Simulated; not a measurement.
# Na3HSe: response at fixed volumes

This session takes Na3HSe and sets out to find the volume at zero pressure and compute its response at set volumes.

Computed with an electronic-structure code (DFT LDA, scalar-relativistic, plane waves, PAW, unless a step's input says otherwise).

### Step 1. Starting point

Symmetry: Pm-3m, No. 221, cubic system. The conventional cell has a = 4.740 Å, b = 4.740 Å, c = 4.740 Å, α = 90.00°, β = 90.00°, γ = 90.00°. Se (site symmetry m-3m) has 12 Na at 3.35 Å as nearest neighbours. Around H (site symmetry m-3m) lie 6 Na at 2.37 Å. Na (site symmetry 4/mmm) has 2 H at 2.37 Å and 4 Se at 3.35 Å and 8 Na at 3.35 Å as nearest neighbours.

Structure file:

```xyz
5
Lattice="4.7400 0.0000 0.0000 0.0000 4.7400 0.0000 0.0000 0.0000 4.7400" Properties=species:S:1:pos:R:3 pbc="T T T"
Se    0.0000    0.0000    0.0000
H     2.3700    2.3700    2.3700
Na    2.3700    2.3700    0.0000
Na    2.3700    0.0000    2.3700
Na    0.0000    2.3700    2.3700
```

This is a trial structure built by rule; it need not be a known or stable form of this composition.

The cell is the ideal cubic antiperovskite prototype; whether it is the stable structure of this composition wasn't checked.

### Step 2. Seeking zero pressure, try 1

Input file input.yaml:

```yaml
crystal:
  lattice:
    - [4.74, 0.0, 0.0]
    - [0.0, 4.74, 0.0]
    - [0.0, 0.0, 4.74]
  atoms:
    - { symbol: Se, position: [0.0, 0.0, 0.0] }
    - { symbol: H, position: [0.5, 0.5, 0.5] }
    - { symbol: Na, position: [0.5, 0.5, 0.0] }
    - { symbol: Na, position: [0.5, 0.0, 0.5] }
    - { symbol: Na, position: [0.0, 0.5, 0.5] }
basis:
  ecutwfc: 420
kpoints:
  mp_grid: { grid: [4, 4, 4] }
hamiltonian:
  xc: lda
scf:
  occupations: { method: gaussian, width: 0.05 }
output:
  forces: true
  stress: true
  eigenvalues: true
```

Command:

```console
$ dft run input.yaml --threads 1 --pin off --max-ram 1228MiB --backend cpu --events-out ev --progress --plain --runs-dir out
```

Standard output:

```text
[... 37 lines left out ...]
SCF 1 converged in 7 iterations: F = -9801.955714 eV  dr2 = 8.88e-9
SCF converged after 7 iterations
Free energy (F): -9801.955714 eV
Harris-Foulkes:  -9801.955714 eV  (|F-HF|=1.27e-9)
Internal energy: -9801.955714 eV  (E = F + TS)
E sigma→0 (E₀):  -9801.955714 eV
Fermi energy:    3.561605 eV
--- Per-component energies (eV) ---
  E_band       = -1099.424213
  E_kinetic    = 492.226369
  E_local      = -6562.528789  (includes V_loc(G=0)·N_el)
  E_nonlocal   = -238.375130
  E_hartree    = 2687.722490
  E_xc         = -225.947892
  E_vxc        = -257.779079  (∫ρ·V_xc dr)
  E_paw        = -2561.478292  (= ΣΔE_a)
  E_vpaw       = 91.586328  (= ΣTr[D̂ρ^β])
  E_aug_tail   = -0.001759  (compensation charges beyond the density's cutoff)
  E_ewald      = -3396.212743
  E_core_change = 2.640032  (= ΣΔE_core)
  E_smearing   = -0.000000  (= −TS)
  E_closure    = -0.000000  (closes the sum)
  Σ components = -9801.955714   (vs F -9801.955714, Δ=0.00e0)
--- Forces (eV/Å), atoms counted from 1 ---
  atom   1  Se     0.00000000    -0.00000000    -0.00000000
  atom   2  H      0.00000000     0.00000000    -0.00000000
  atom   3  Na    -0.00000000    -0.00000000     0.00000000
  atom   4  Na    -0.00000000    -0.00000000    -0.00000000
  atom   5  Na     0.00000000     0.00000000     0.00000000
  max |Σ_I F_I| component: 4.86e-29 eV/Å
--- Stress (GPa, compression-positive) ---
       -4.494066       0.000000      -0.000000
       -0.000000      -4.494066       0.000000
       -0.000000       0.000000      -4.494066
  P = ⅓ Tr σ = -4.4941 GPa (-44.941 kbar)
--- Band table (eV; the first three rows and the last of 10) ---
  k-point 0: bands = ["-48.2325", "-48.2235", "-48.2235", "-43.1576", "-43.1576", "-43.1576", "-43.1572", "-43.1572", "-20.7715", "-20.7715", "-20.7715", "-20.7252", "-20.7252", "-20.7252", "-20.7006", "-20.7006", "-20.7006", "-8.1276", "-0.2430", "2.1753", "2.1753", "2.1753", "6.0960", "7.2163", "7.2163", "8.8984"]
  k-point 1: bands = ["-48.2314", "-48.2246", "-48.2235", "-43.1576", "-43.1576", "-43.1576", "-43.1572", "-43.1572", "-20.7656", "-20.7656", "-20.7624", "-20.7272", "-20.7272", "-20.7257", "-20.7123", "-20.7043", "-20.7043", "-8.0804", "-0.3733", "1.9814", "2.2555", "2.2555", "5.3661", "7.5289", "8.2537", "8.2537"]
  k-point 2: bands = ["-48.2295", "-48.2265", "-48.2235", "-43.1576", "-43.1576", "-43.1576", "-43.1572", "-43.1571", "-20.7578", "-20.7578", "-20.7398", "-20.7375", "-20.7313", "-20.7313", "-20.7263", "-20.7078", "-20.7078", "-8.0317", "-0.5528", "2.0085", "2.3421", "2.3421", "4.6497", "7.7326", "7.7326", "7.9721"]
  k-point 9: bands = ["-48.2264", "-48.2264", "-48.2264", "-43.1576", "-43.1576", "-43.1576", "-43.1571", "-43.1571", "-20.8046", "-20.7631", "-20.7631", "-20.7631", "-20.7033", "-20.7033", "-20.7019", "-20.7019", "-20.7019", "-7.9076", "0.6452", "1.4199", "1.4199", "1.4199", "5.5527", "5.5527", "5.5527", "10.4471"]
```

It took 3.7 s on 1 thread of an Arm CPU, shared host; peak memory 0.31 GiB.

### Step 3. Seeking zero pressure, try 2

input.yaml: that of step 2 with these lines changed.

```diff
@@ -2,5 +2,5 @@
   lattice:
-    - [4.74, 0.0, 0.0]
-    - [0.0, 4.74, 0.0]
-    - [0.0, 0.0, 4.74]
+    - [4.6800736912, 0.0, 0.0]
+    - [0.0, 4.6800736912, 0.0]
+    - [0.0, 0.0, 4.6800736912]
   atoms:
```

Command:

```console
$ dft run input.yaml --threads 1 --pin off --max-ram 1228MiB --backend cpu --events-out ev --progress --plain --runs-dir out
```

Standard output:

```text
[... 36 lines left out ...]
SCF 1 converged in 7 iterations: F = -9802.061847 eV  dr2 = 1.01e-8
SCF converged after 7 iterations
Free energy (F): -9802.061847 eV
Harris-Foulkes:  -9802.061847 eV  (|F-HF|=1.04e-9)
Internal energy: -9802.061847 eV  (E = F + TS)
E sigma→0 (E₀):  -9802.061847 eV
Fermi energy:    3.855503 eV
--- Per-component energies (eV) ---
  E_band       = -1087.118186
  E_kinetic    = 493.000050
  E_local      = -6488.564621  (includes V_loc(G=0)·N_el)
  E_nonlocal   = -238.303258
  E_hartree    = 2656.699006
  E_xc         = -226.411695
  E_vxc        = -258.384774  (∫ρ·V_xc dr)
  E_paw        = -2561.419956  (= ΣΔE_a)
  E_vpaw       = 91.736631  (= ΣTr[D̂ρ^β])
  E_aug_tail   = -0.001633  (compensation charges beyond the density's cutoff)
  E_ewald      = -3439.699771
  E_core_change = 2.640032  (= ΣΔE_core)
  E_smearing   = -0.000000  (= −TS)
  E_closure    = -0.000000  (closes the sum)
  Σ components = -9802.061847   (vs F -9802.061847, Δ=0.00e0)
--- Forces (eV/Å), atoms counted from 1 ---
  atom   1  Se    -0.00000000    -0.00000000     0.00000000
  atom   2  H      0.00000000    -0.00000000     0.00000000
  atom   3  Na     0.00000000    -0.00000000     0.00000000
  atom   4  Na     0.00000000    -0.00000000     0.00000000
  atom   5  Na     0.00000000    -0.00000000     0.00000000
  max |Σ_I F_I| component: 6.59e-29 eV/Å
--- Stress (GPa, compression-positive) ---
       -4.012509       0.000000       0.000000
        0.000000      -4.012509       0.000000
        0.000000       0.000000      -4.012509
  P = ⅓ Tr σ = -4.0125 GPa (-40.125 kbar)
--- Band table (eV; the first three rows and the last of 10) ---
  k-point 0: bands = ["-47.9131", "-47.9023", "-47.9023", "-42.9058", "-42.9058", "-42.9058", "-42.9052", "-42.9052", "-20.4582", "-20.4582", "-20.4582", "-20.4054", "-20.4054", "-20.4054", "-20.3779", "-20.3779", "-20.3779", "-7.9301", "-0.0186", "2.4051", "2.4051", "2.4051", "6.5028", "7.5163", "7.5163", "9.3311"]
  k-point 1: bands = ["-47.9117", "-47.9037", "-47.9023", "-42.9058", "-42.9058", "-42.9058", "-42.9052", "-42.9052", "-20.4516", "-20.4516", "-20.4480", "-20.4078", "-20.4078", "-20.4061", "-20.3912", "-20.3820", "-20.3820", "-7.8767", "-0.1705", "2.2087", "2.4876", "2.4876", "5.7360", "7.8296", "8.6281", "8.6281"]
  k-point 2: bands = ["-47.9095", "-47.9059", "-47.9023", "-42.9058", "-42.9058", "-42.9058", "-42.9052", "-42.9052", "-20.4427", "-20.4427", "-20.4225", "-20.4199", "-20.4125", "-20.4125", "-20.4068", "-20.3859", "-20.3859", "-7.8215", "-0.3755", "2.2465", "2.5768", "2.5768", "4.9980", "8.0774", "8.0774", "8.2656"]
  k-point 9: bands = ["-47.9058", "-47.9058", "-47.9058", "-42.9058", "-42.9058", "-42.9058", "-42.9052", "-42.9052", "-20.4963", "-20.4489", "-20.4489", "-20.4489", "-20.3809", "-20.3809", "-20.3791", "-20.3791", "-20.3791", "-7.6836", "0.8940", "1.6121", "1.6121", "1.6121", "5.8649", "5.8649", "5.8649", "10.9589"]
```

Run time: 2.9 s. Hardware: 1 thread of an Arm CPU, shared host; peak memory 0.3 GiB.

### Step 4. Seeking zero pressure, try 3

input.yaml: that of step 3 with these lines changed.

```diff
@@ -2,5 +2,5 @@
   lattice:
-    - [4.6800736912, 0.0, 0.0]
-    - [0.0, 4.6800736912, 0.0]
-    - [0.0, 0.0, 4.6800736912]
+    - [4.3979316525, 0.0, 0.0]
+    - [0.0, 4.3979316525, 0.0]
+    - [0.0, 0.0, 4.3979316525]
   atoms:
```

Command:

```console
$ dft run input.yaml --threads 1 --pin off --max-ram 1228MiB --backend cpu --events-out ev --progress --plain --runs-dir out
```

Standard output:

```text
[... 36 lines left out ...]
SCF 1 converged in 7 iterations: F = -9802.308916 eV  dr2 = 2.87e-9
SCF converged after 7 iterations
Free energy (F): -9802.308916 eV
Harris-Foulkes:  -9802.308916 eV  (|F-HF|=3.51e-9)
Internal energy: -9802.308916 eV  (E = F + TS)
E sigma→0 (E₀):  -9802.308916 eV
Fermi energy:    5.506799 eV
--- Per-component energies (eV) ---
  E_band       = -1020.831243
  E_kinetic    = 497.525867
  E_local      = -6116.986165  (includes V_loc(G=0)·N_el)
  E_nonlocal   = -237.869455
  E_hartree    = 2502.747187
  E_xc         = -228.952644
  E_vxc        = -261.700221  (∫ρ·V_xc dr)
  E_paw        = -2561.043714  (= ΣΔE_a)
  E_vpaw       = 92.703251  (= ΣTr[D̂ρ^β])
  E_aug_tail   = -0.001998  (compensation charges beyond the density's cutoff)
  E_ewald      = -3660.368027
  E_core_change = 2.640032  (= ΣΔE_core)
  E_smearing   = -0.000000  (= −TS)
  E_closure    = -0.000000  (closes the sum)
  Σ components = -9802.308916   (vs F -9802.308916, Δ=0.00e0)
--- Forces (eV/Å), atoms counted from 1 ---
  atom   1  Se     0.00000000     0.00000000     0.00000000
  atom   2  H      0.00000000     0.00000000     0.00000000
  atom   3  Na     0.00000000     0.00000000     0.00000000
  atom   4  Na     0.00000000    -0.00000000    -0.00000000
  atom   5  Na     0.00000000     0.00000000    -0.00000000
  max |Σ_I F_I| component: 1.13e-28 eV/Å
--- Stress (GPa, compression-positive) ---
        0.194936       0.000000       0.000000
        0.000000       0.194936       0.000000
        0.000000       0.000000       0.194936
  P = ⅓ Tr σ = 0.1949 GPa (1.949 kbar)
--- Band table (eV; the first three rows and the last of 10) ---
  k-point 0: bands = ["-46.2366", "-46.2122", "-46.2122", "-41.4980", "-41.4980", "-41.4980", "-41.4971", "-41.4971", "-18.8206", "-18.8206", "-18.8206", "-18.7234", "-18.7234", "-18.7234", "-18.6752", "-18.6752", "-18.6752", "-6.8520", "1.2613", "3.7024", "3.7024", "3.7024", "8.7749", "9.1111", "9.1111", "11.7027"]
  k-point 1: bands = ["-46.2335", "-46.2153", "-46.2122", "-41.4980", "-41.4980", "-41.4980", "-41.4971", "-41.4970", "-18.8083", "-18.8083", "-18.8032", "-18.7280", "-18.7280", "-18.7250", "-18.7004", "-18.6824", "-18.6824", "-6.7575", "0.9779", "3.4898", "3.7947", "3.7947", "7.8002", "9.4328", "10.6507", "10.6507"]
  k-point 2: bands = ["-46.2284", "-46.2203", "-46.2122", "-41.4980", "-41.4980", "-41.4980", "-41.4971", "-41.4970", "-18.7917", "-18.7917", "-18.7590", "-18.7524", "-18.7375", "-18.7375", "-18.7267", "-18.6891", "-18.6891", "-6.6576", "0.6218", "3.5834", "3.8949", "3.8949", "6.9599", "9.8492", "9.9529", "9.9529"]
  k-point 9: bands = ["-46.2201", "-46.2201", "-46.2201", "-41.4980", "-41.4980", "-41.4980", "-41.4970", "-41.4970", "-18.8931", "-18.8055", "-18.8055", "-18.8055", "-18.6797", "-18.6797", "-18.6763", "-18.6763", "-18.6763", "-6.4354", "2.2995", "2.7032", "2.7032", "2.7032", "7.5583", "7.5583", "7.5583", "13.7748"]
```

It took 2.7 s on 1 thread of an Arm CPU, shared host; peak memory 0.3 GiB.

Symmetry fixes shape and atoms, so only the volume is sought, on a coarse mesh:

| try | volume (Å³/atom) | pressure (GPa) |
| --- | --- | --- |
| 1 | 21.299 | -4.49 |
| 2 | 20.502 | -4.01 |
| 3 | 17.013 | 0.19 |

### Step 5. Single point at 1.000 V0

Input file input.yaml:

```yaml
crystal:
  lattice:
    - [4.3979, 0.0, 0.0]
    - [0.0, 4.3979, 0.0]
    - [0.0, 0.0, 4.3979]
  atoms:
    - { symbol: Se, position: [0.0, 0.0, 0.0] }
    - { symbol: H, position: [0.5, 0.5, 0.5] }
    - { symbol: Na, position: [0.5, 0.5, 0.0] }
    - { symbol: Na, position: [0.5, 0.0, 0.5] }
    - { symbol: Na, position: [0.0, 0.5, 0.5] }
basis:
  ecutwfc: 420
kpoints:
  mp_grid: { grid: [6, 6, 6] }
hamiltonian:
  xc: lda
scf:
  occupations: { method: gaussian, width: 0.02 }
output:
  forces: true
  stress: true
  eigenvalues: true
```

Command:

```console
$ dft run input.yaml --threads 1 --pin off --max-ram 1228MiB --backend cpu --events-out ev --progress --plain --runs-dir out
```

Standard output:

```text
Warning: RAYON_NUM_THREADS=1 ignored (pool sized by the plan → 1); use --threads N
Engine: dft, aarch64-unknown-linux-gnu
Pseudopotentials: kind: paw
Pseudopotential: Se, paw, valence charge 16, recommended cutoff 420 eV (normal), Se.paw
Pseudopotential: H, paw, valence charge 1, recommended cutoff 420 eV (normal), H.paw
Pseudopotential: Na, paw, valence charge 9, recommended cutoff 420 eV (normal), Na.paw
Functional definition: SPW92
  exchange = slater_x
  correlation = pw_c
Crystal: 5 atoms, lattice volume = 85.062 Å³
Basis set: ecut = 420 eV, 1743 PW (Γ)
Bands: 27, of which v1, the nominal top of the filled ones, is band 22 counted from 1 (21 counted from 0)
Symmetry: 48 space group operations
Space group: Pm-3m (ITA 221), of the structure as read, at distance tolerance 4.4e-5 Å
k-points: 20 of 216
Non-local potential: Se, projectors of the file, l = 0: 2, l = 1: 2, l = 2: 3, l = 3: 1
Non-local potential: H, projectors of the file, l = 0: 2, l = 1: 1
Non-local potential: Na, projectors of the file, l = 0: 3, l = 1: 2, l = 2: 1
PAW form: soft (Blöchl's): semilocal exchange-correlation on the pseudo side does not see the compensation charge
PAW frozen core: Se, regenerated for the run's functional, and the local potential with it (the file was generated under x = pbe(κ = 0.804, μ = 0.2195149727645171), c = pbe(β = 0.06672455060314922))
PAW frozen core: Na, regenerated for the run's functional, and the local potential with it (the file was generated under x = pbe(κ = 0.804, μ = 0.2195149727645171), c = pbe(β = 0.06672455060314922))
PAW one-centre angular grid: Se, 590 points (default); XC on 64 Gauss nodes
PAW one-centre angular grid: H, 110 points (default); XC on 64 Gauss nodes
PAW one-centre angular grid: Na, 110 points (default); XC on 64 Gauss nodes
Initial density: superposition of atomic densities (neutral atoms: chi_scale 0, normalization atom), corrected by the library's trained network
Initial wavefunctions: pseudopotential atomic-orbital guess
Functional: x = slater, c = lda
SCF iter   1: F=—  HF=-9802.340418 eV  |F-HF|=—  |Δ(HF+E_count)|=         —  Δρ=8.59e-3  dr2=3.42e-2  ethr=1.77e-3  ⟨swp⟩=6.4  Hψ=2162  notcnv=0
preconditioner: auto → Resta (q_TF=auto, 2.444 Å⁻¹)  ε∞=2.9  [insulator: Δε(μ)=2.925 eV  Ē_g=9.196 eV  σ=0.020 eV  W_gap=1.00  n_scr=18 (ndim 8)  ℏωp=12.7 eV  f_vac=0.000  D(μ)=0.00/eV (n_scr^D=0)  ε∞_Penn≈2.9]
SCF iter   2: F=—  HF=-9802.321175 eV  |F-HF|=—  |Δ(HF+E_count)|=   1.92e-2  Δρ=3.02e-3  dr2=5.69e-3  ethr=7.76e-5  ⟨swp⟩=2.0  Hψ=1220  notcnv=0  defer=20
SCF iter   3: F=—  HF=-9802.319291 eV  |F-HF|=—  |Δ(HF+E_count)|=   1.88e-3  Δρ=6.82e-4  dr2=3.31e-4  ethr=1.29e-5  ⟨swp⟩=2.0  Hψ=829  notcnv=0
automatic band count: iteration 3 solves 26 bands in place of 27: the levels show a gap, and the empty bands left out lie too high to hold charge; the band table lists the bands solved (type scf.n_extra_bands for more)
SCF iter   4: F=—  HF=-9802.319263 eV  |F-HF|=—  |Δ(HF+E_count)|=   2.89e-5  Δρ=1.26e-4  dr2=1.94e-5  ethr=7.52e-7  ⟨swp⟩=2.0  Hψ=870  notcnv=0
SCF iter   5: F=—  HF=-9802.319250 eV  |F-HF|=—  |Δ(HF+E_count)|=   1.23e-5  Δρ=6.32e-5  dr2=2.10e-6  ethr=4.41e-8  ⟨swp⟩=2.0  Hψ=900  notcnv=0
SCF iter   6: F=-9802.319251 eV  HF=-9802.319251 eV  |F-HF|=6.20e-8  |Δ(HF+E_count)|=   6.33e-7  Δρ=1.11e-5  dr2=7.66e-8  ethr=2.27e-10  ⟨swp⟩=3.0  Hψ=2029  notcnv=0
SCF 1 converged in 6 iterations: F = -9802.319251 eV  dr2 = 7.66e-8
SCF converged after 6 iterations
Free energy (F): -9802.319251 eV
Harris-Foulkes:  -9802.319251 eV  (|F-HF|=6.20e-8)
Internal energy: -9802.319251 eV  (E = F + TS)
E sigma→0 (E₀):  -9802.319251 eV
Fermi energy:    5.501587 eV
--- Per-component energies (eV) ---
  E_band       = -1020.994029
  E_kinetic    = 497.474723
  E_local      = -6116.800560  (includes V_loc(G=0)·N_el)
  E_nonlocal   = -237.856022
  E_hartree    = 2502.600749
  E_xc         = -228.938777
  E_vxc        = -261.681511  (∫ρ·V_xc dr)
  E_paw        = -2561.043027  (= ΣΔE_a)
  E_vpaw       = 92.687357  (= ΣTr[D̂ρ^β])
  E_aug_tail   = -0.001998  (compensation charges beyond the density's cutoff)
  E_ewald      = -3660.394371
  E_core_change = 2.640032  (= ΣΔE_core)
  E_smearing   = -0.000000  (= −TS)
  E_closure    = -0.000000  (closes the sum)
  Σ components = -9802.319251   (vs F -9802.319251, Δ=0.00e0)
--- Forces (eV/Å), atoms counted from 1 ---
  atom   1  Se    -0.00000000    -0.00000000     0.00000000
  atom   2  H     -0.00000000    -0.00000000    -0.00000000
  atom   3  Na     0.00000000     0.00000000    -0.00000000
  atom   4  Na     0.00000000    -0.00000000     0.00000000
  atom   5  Na     0.00000000     0.00000000     0.00000000
  max |Σ_I F_I| component: 9.94e-29 eV/Å
--- Stress (GPa, compression-positive) ---
        0.169200       0.000000       0.000000
        0.000000       0.169200       0.000000
       -0.000000       0.000000       0.169200
  P = ⅓ Tr σ = 0.1692 GPa (1.692 kbar)
--- Band table (eV; the first three rows and the last of 20) ---
  k-point 0: bands = ["-46.2326", "-46.2083", "-46.2083", "-41.5164", "-41.5164", "-41.5164", "-41.5155", "-41.5155", "-18.8167", "-18.8167", "-18.8167", "-18.7196", "-18.7196", "-18.7196", "-18.6712", "-18.6712", "-18.6712", "-6.8636", "1.2648", "3.6940", "3.6940", "3.6940", "8.7739", "9.1090", "9.1090", "11.7030"]
  k-point 1: bands = ["-46.2312", "-46.2097", "-46.2083", "-41.5164", "-41.5164", "-41.5164", "-41.5155", "-41.5155", "-18.8109", "-18.8109", "-18.8089", "-18.7215", "-18.7215", "-18.7204", "-18.6830", "-18.6749", "-18.6749", "-6.8171", "1.1353", "3.5406", "3.7391", "3.7391", "8.2633", "9.2612", "9.9497", "11.0974"]
  k-point 2: bands = ["-46.2274", "-46.2134", "-46.2082", "-41.5165", "-41.5165", "-41.5164", "-41.5155", "-41.5155", "-18.7969", "-18.7969", "-18.7862", "-18.7280", "-18.7280", "-18.7220", "-18.7134", "-18.6819", "-18.6819", "-6.7202", "0.8059", "3.5020", "3.8348", "3.8348", "7.3728", "9.6223", "10.2797", "10.2797"]
  k-point 19: bands = ["-46.2162", "-46.2162", "-46.2162", "-41.5164", "-41.5164", "-41.5164", "-41.5154", "-41.5154", "-18.8891", "-18.8017", "-18.8017", "-18.8017", "-18.6757", "-18.6757", "-18.6725", "-18.6725", "-18.6725", "-6.4478", "2.3043", "2.6958", "2.6958", "2.6958", "7.5590", "7.5590", "7.5590", "13.7701"]
```

Wall time 4.1 s (1 thread of an Arm CPU, shared host); peak memory 0.32 GiB.

(Continued in part 2 of 2.)
